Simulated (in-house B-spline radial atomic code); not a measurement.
# Mc¹¹⁺: ionisation energy by several methods

Wanted: one ionisation energy, Mc¹¹⁺ to configuration [Rn] 5f14 6d3, up the ladder of functionals.

Program: in-house B-spline radial atomic code version 1. Level of theory: scalar-relativistic (X2C), several functionals, spin-polarised; spherical all-electron atom at the radial basis limit. These are calculated values, not measurements, unless marked.

## (1) What is computed

| Item | Value |
| --- | --- |
| element | moscovium (Z = 115) |
| charge | +11 |
| electrons | 104 |
| configuration | [Rn] 5f14 6d4 |
| nucleus | Fermi, rms radius 6.104 fm |

Outer shells as boxes (Hund's rule):

[Rn] 5f14 6d4
```
[Rn] core
5f [↑↓][↑↓][↑↓][↑↓][↑↓][↑↓][↑↓]
6d [↑ ][↑ ][↑ ][↑ ][  ]
```

Where spins are not typed, each open shell is filled with up spins first.

The configuration is taken from the isoelectronic series, and need not be the lowest at this charge.

## (2) AM05, a GGA

Settings, as recorded:

```ini
Z = 115
electrons = 104.0
configuration = [Rn] 5f14 6d4
hamiltonian = x2c
method = am05
spin_polarised = True
nucleus = fermi
rms_radius = 6.103572572549927
mass_number = 290
atomic_mass = 290.196235
speed_of_light = 137.035999084
```

The program writes no log. Results of the run, from its result record (rounded, main fields):

```text
{
  "status": "converged",
  "scf [iteration, energy, orbital gradient]": [
    [1, -50452.8750125, 3.7],
    [2, -50491.1492602, 1.22],
    [3, -50509.7759902, 0.273],
    [4, -50510.5874958, 0.0853],
    [5, -50510.6576083, 0.0244],
    [6, -50510.6654896, 0.00703],
    [7, -50510.6661188, 0.00116],
    [8, -50510.666142, 2.89e-05],
    [9, -50510.666142, 2.81e-06],
    [10, -50510.666142, 3.38e-08]
  ],
  "energy [hartree]": {"total": -50510.666142, "kinetic": 74379.7907672, "nuclear": -141456.541315, "coulomb": 17294.5959386, "xc": -728.511532877},
  "orbitals [hartree, bohr; first row names the columns]": [
    ["name", "occ", "eps", "<r>", "<r^2>", "<1/r>", "r_max"],
    ["1s up", 1.0, -7549.0407, 0.0082397, 0.00010486, 254.79, 0.0037277],
    ["1s down", 1.0, -7549.0409, 0.0082397, 0.00010486, 254.79, 0.0037277],
    ["2s up", 1.0, -1561.3364, 0.037821, 0.001776, 64.477, 0.032202],
    ["2s down", 1.0, -1561.3257, 0.037821, 0.001776, 64.477, 0.032202],
    ["2p up", 3.0, -1174.1388, 0.03881, 0.0018777, 34.29, 0.029357],
    ["2p down", 3.0, -1174.1286, 0.03881, 0.0018777, 34.29, 0.029357],
    ["3s up", 1.0, -426.00537, 0.10163, 0.012016, 21.255, 0.094835],
    ["3s down", 1.0, -425.99959, 0.10163, 0.012016, 21.255, 0.094835],
    ["3p up", 3.0, -322.89994, 0.11112, 0.014482, 13.471, 0.103],
    ["3p down", 3.0, -322.8942, 0.11112, 0.014482, 13.471, 0.103],
    ["3d up", 5.0, -255.08888, 0.10463, 0.012793, 11.454, 0.086403],
    ["3d down", 5.0, -255.08024, 0.10463, 0.012793, 11.454, 0.086404],
    ["4s up", 1.0, -127.88358, 0.21837, 0.054117, 8.6666, 0.2108],
    ["4s down", 1.0, -127.87412, 0.21838, 0.054117, 8.6664, 0.21081],
    ["4p up", 3.0, -94.375636, 0.24523, 0.068531, 6.0749, 0.23595],
    ["4p down", 3.0, -94.366741, 0.24523, 0.068527, 6.0749, 0.23596],
    ["4d up", 5.0, -69.068053, 0.25625, 0.075541, 5.2213, 0.24132],
    ["4d down", 5.0, -69.057778, 0.25624, 0.075535, 5.2214, 0.24132],
    ["5s up", 1.0, -38.704651, 0.42961, 0.20678, 3.8994, 0.41839],
    ["5s down", 1.0, -38.685484, 0.42963, 0.2068, 3.8993, 0.41838],
    ["5p up", 3.0, -27.35229, 0.49574, 0.27608, 2.8916, 0.47839],
    ["5p down", 3.0, -27.33463, 0.49574, 0.27605, 2.8913, 0.47843],
    ["4f up", 7.0, -47.476359, 0.24281, 0.067856, 4.8139, 0.20244],
    ["4f down", 7.0, -47.466617, 0.2428, 0.067848, 4.8141, 0.20244],
    ["5d up", 5.0, -18.125012, 0.56201, 0.35757, 2.4101, 0.52987],
    ["5d down", 5.0, -18.106245, 0.56164, 0.35698, 2.411, 0.52994],
    ["6s up", 1.0, -12.419741, 0.85418, 0.81042, 1.7349, 0.81701],
    ["6s down", 1.0, -12.351131, 0.84994, 0.80239, 1.7471, 0.81486],
    ["6p up", 3.0, -9.0952527, 1.0257, 1.1682, 1.3107, 0.97295],
    ["6p down", 3.0, -8.9770121, 1.0194, 1.1547, 1.3226, 0.96779],
    ["5f up", 7.0, -10.143965, 0.65064, 0.48808, 1.988, 0.57678],
    ["5f down", 7.0, -10.113522, 0.6481, 0.48375, 1.9942, 0.57654],
    ["6d up", 4.0, -6.3244452, 1.2547, 1.7508, 1.0361, 1.1769]
  ],
  "sum_r [bohr^k]": {"-1": 1348.202, "1": 41.51248, "2": 30.50904},
  "radius_at_0.001 [bohr]": 2.526,
  "radius_enclosing [bohr]": {"0.5": 0.2687, "0.9": 0.9095, "0.99": 1.576},
  "slater [hartree]": {
    "F0(6p up,6p up)": 0.87475,
    "F2(6p up,6p up)": 0.4829,
    "F0(6p up,6p down)": 0.87743,
    "F2(6p up,6p down)": 0.4839,
    "F0(6p up,6d up)": 0.77873,
    "F2(6p up,6d up)": 0.40842,
    "G1(6p up,6d up)": 0.47034,
    "G3(6p up,6d up)": 0.30309,
    "F0(6p down,6p down)": 0.88015,
    "F2(6p down,6p down)": 0.48496,
    "F0(6p down,6d up)": 0.78037,
    "F2(6p down,6d up)": 0.40773,
    "F0(6d up,6d up)": 0.71543,
    "F2(6d up,6d up)": 0.39427,
    "F4(6d up,6d up)": 0.27312
  },
  "ionisation_energy [hartree]": 6.64652011
}
```

Run time: 0.32 s. Hardware: 1 thread, shared host.

The run also solves the next ion with the same method; the record keeps the difference, ionisation_energy. radius_at_0.001 is where the density falls to 0.001 electrons per bohr³.

Radial density 4πr²n(r) and radial functions P(r) = rR(r):

| r (bohr) | 4πr²n | 6p down | 6d up |
| --- | --- | --- | --- |
| 0.00121 | 155.0 | 0.0173 | 0.0001 |
| 0.00186 | 190.9 | 0.0294 | 0.0003 |
| 0.00287 | 215.6 | 0.0504 | 0.0008 |
| 0.00442 | 214.7 | 0.0851 | 0.0023 |
| 0.00680 | 184.6 | 0.1388 | 0.0066 |
| 0.0105 | 153.8 | 0.2112 | 0.0183 |
| 0.0161 | 177.2 | 0.2777 | 0.0472 |
| 0.0248 | 239.0 | 0.2707 | 0.1108 |
| 0.0382 | 220.0 | 0.0864 | 0.2180 |
| 0.0588 | 194.6 | -0.2501 | 0.3105 |
| 0.0905 | 242.3 | -0.3343 | 0.2014 |
| 0.139 | 167.9 | 0.2004 | -0.2068 |
| 0.214 | 189.0 | 0.4459 | -0.3853 |
| 0.330 | 89.33 | -0.4580 | 0.2470 |
| 0.508 | 80.01 | -0.4070 | 0.5378 |
| 0.782 | 39.77 | 0.9762 | -0.4528 |
| 1.20 | 14.61 | 1.0202 | -1.0831 |
| 1.85 | 1.567 | 0.2499 | -0.5320 |
| 2.85 | 0.01671 | 0.0123 | -0.0628 |
| 4.39 | 4.313e-06 | 0.0001 | -0.0010 |

On the record's full grid the radial density has clear maxima near r = 0.0036, 0.031, 0.090, 0.21 bohr.

## (3) PBEsol, a GGA

The settings differ from step 2 so:

```diff
@@ -4,3 +4,3 @@
 hamiltonian = x2c
-method = am05
+method = pbesol
 spin_polarised = True
```

Result record:

```text
{
  "status": "converged",
  "iterations": 10,
  "energy [hartree]": {"total": -50524.283891, "kinetic": 74429.7240583, "nuclear": -141507.190057, "coulomb": 17295.4626635, "xc": -742.280555702},
  "orbitals [hartree, bohr; first row names the columns]": [
    ["name", "occ", "eps", "<r>"],
    ["1s up", 1.0, -7552.7615, 0.0082352],
    ["1s down", 1.0, -7552.7617, 0.0082352],
    ["2s up", 1.0, -1562.0441, 0.037806],
    ["2s down", 1.0, -1562.0333, 0.037806],
    ["2p up", 3.0, -1174.2846, 0.038804],
    ["2p down", 3.0, -1174.2743, 0.038804],
    ["3s up", 1.0, -426.19398, 0.1016],
    ["3s down", 1.0, -426.18877, 0.1016],
    ["3p up", 3.0, -322.93982, 0.1111],
    ["3p down", 3.0, -322.93467, 0.1111],
    ["3d up", 5.0, -255.08275, 0.10462],
    ["3d down", 5.0, -255.07437, 0.10462],
    ["4s up", 1.0, -127.95111, 0.21831],
    ["4s down", 1.0, -127.94169, 0.21831],
    ["4p up", 3.0, -94.399776, 0.24515],
    ["4p down", 3.0, -94.391335, 0.24515],
    ["4d up", 5.0, -69.068197, 0.2562],
    ["4d down", 5.0, -69.058306, 0.25619],
    ["5s up", 1.0, -38.708868, 0.42968],
    ["5s down", 1.0, -38.688858, 0.42971],
    ["5p up", 3.0, -27.360131, 0.49575],
    ["5p down", 3.0, -27.341888, 0.49576],
    ["4f up", 7.0, -47.466898, 0.24279],
    ["4f down", 7.0, -47.457461, 0.24278],
    ["5d up", 5.0, -18.128684, 0.56196],
    ["5d down", 5.0, -18.109742, 0.56159],
    ["6s up", 1.0, -12.415328, 0.85434],
    ["6s down", 1.0, -12.344455, 0.84996],
    ["6p up", 3.0, -9.0933126, 1.026],
    ["6p down", 3.0, -8.9713591, 1.0198],
    ["5f up", 7.0, -10.142414, 0.65066],
    ["5f down", 7.0, -10.111495, 0.64803],
    ["6d up", 4.0, -6.3241492, 1.2553]
  ],
  "sum_r [bohr^k]": {"-1": 1348.788, "1": 41.5148, "2": 30.51802},
  "ionisation_energy [hartree]": 6.64584928
}
```

It took 0.3 s on 1 thread, shared host.

## (4) Hartree-Fock

The settings differ from step 3 so:

```diff
@@ -4,3 +4,3 @@
 hamiltonian = x2c
-method = pbesol
+method = hf
 spin_polarised = True
```

Result record:

```text
{
  "status": "converged",
  "iterations": 10,
  "energy [hartree]": {"total": -50518.8620043, "kinetic": 74377.3947771, "nuclear": -141456.049711, "coulomb": 17296.410624, "exact_exchange": -736.61769435},
  "orbitals [hartree, bohr; first row names the columns]": [
    ["name", "occ", "eps", "<r>"],
    ["1s up", 1.0, -7606.0503, 0.0082256],
    ["1s down", 1.0, -7606.0523, 0.0082256],
    ["2s up", 1.0, -1581.2949, 0.037772],
    ["2s down", 1.0, -1581.2744, 0.037772],
    ["2p up", 3.0, -1188.9257, 0.038799],
    ["2p down", 3.0, -1188.9003, 0.038799],
    ["3s up", 1.0, -435.62598, 0.1015],
    ["3s down", 1.0, -435.61884, 0.1015],
    ["3p up", 3.0, -330.4765, 0.11102],
    ["3p down", 3.0, -330.46791, 0.11102],
    ["3d up", 5.0, -261.07888, 0.10469],
    ["3d down", 5.0, -261.05858, 0.10469],
    ["4s up", 1.0, -132.90204, 0.21827],
    ["4s down", 1.0, -132.87891, 0.21828],
    ["4p up", 3.0, -98.483402, 0.24447],
    ["4p down", 3.0, -98.463306, 0.24448],
    ["4d up", 5.0, -72.159681, 0.25546],
    ["4d down", 5.0, -72.128031, 0.2555],
    ["5s up", 1.0, -40.924925, 0.43237],
    ["5s down", 1.0, -40.868084, 0.43249],
    ["5p up", 3.0, -29.295797, 0.49657],
    ["5p down", 3.0, -29.24077, 0.49697],
    ["4f up", 7.0, -49.628074, 0.24215],
    ["4f down", 7.0, -49.61298, 0.24213],
    ["5d up", 5.0, -19.520798, 0.56263],
    ["5d down", 5.0, -19.459942, 0.56258],
    ["6s up", 1.0, -13.263268, 0.86501],
    ["6s down", 1.0, -13.078529, 0.85503],
    ["6p up", 3.0, -9.7176167, 1.029],
    ["6p down", 3.0, -9.3620329, 1.0186],
    ["5f up", 7.0, -10.809646, 0.65079],
    ["5f down", 7.0, -10.759503, 0.64626],
    ["6d up", 4.0, -6.6338927, 1.2527]
  ],
  "sum_r [bohr^k]": {"-1": 1348.117, "1": 41.51357, "2": 30.51715},
  "ionisation_energy [hartree]": 6.61455185
}
```

Wall time 0.48 s (1 thread, shared host).

## (5) The ladder

| method | rung | total energy (hartree) | ΔSCF (eV) | −ε highest (eV) |
| --- | --- | --- | --- | --- |
| AM05 | GGA | -50510.6661 | 180.86 | 172.10 (6d up) |
| PBEsol | GGA | -50524.2839 | 180.84 | 172.09 (6d up) |
| Hartree-Fock | Hartree-Fock | -50518.8620 | 179.99 | 180.52 (6d up) |

For the ionisation energy the methods span 0.87 eV, from Hartree-Fock (179.99 eV) to AM05 (180.86 eV), which is 0.48 % of the mean. No tabulated value is at hand. Relativistic terms that a run leaves out are large in so heavy an atom. For the semilocal functionals minus the highest level recovers only 95 % of their own ΔSCF value, a mark of self-interaction.

Members of this set that are not shown: 4 used exact exchange with fractional occupations of an open shell, which is unsound here.

What each method cost (CPU seconds, one thread, shared host; runs marked * also made radial tables):

| method | CPU time |
| --- | --- |
| PBEsol | 0.3 s |
| AM05* | 0.32 s |
| Hartree-Fock | 0.48 s |
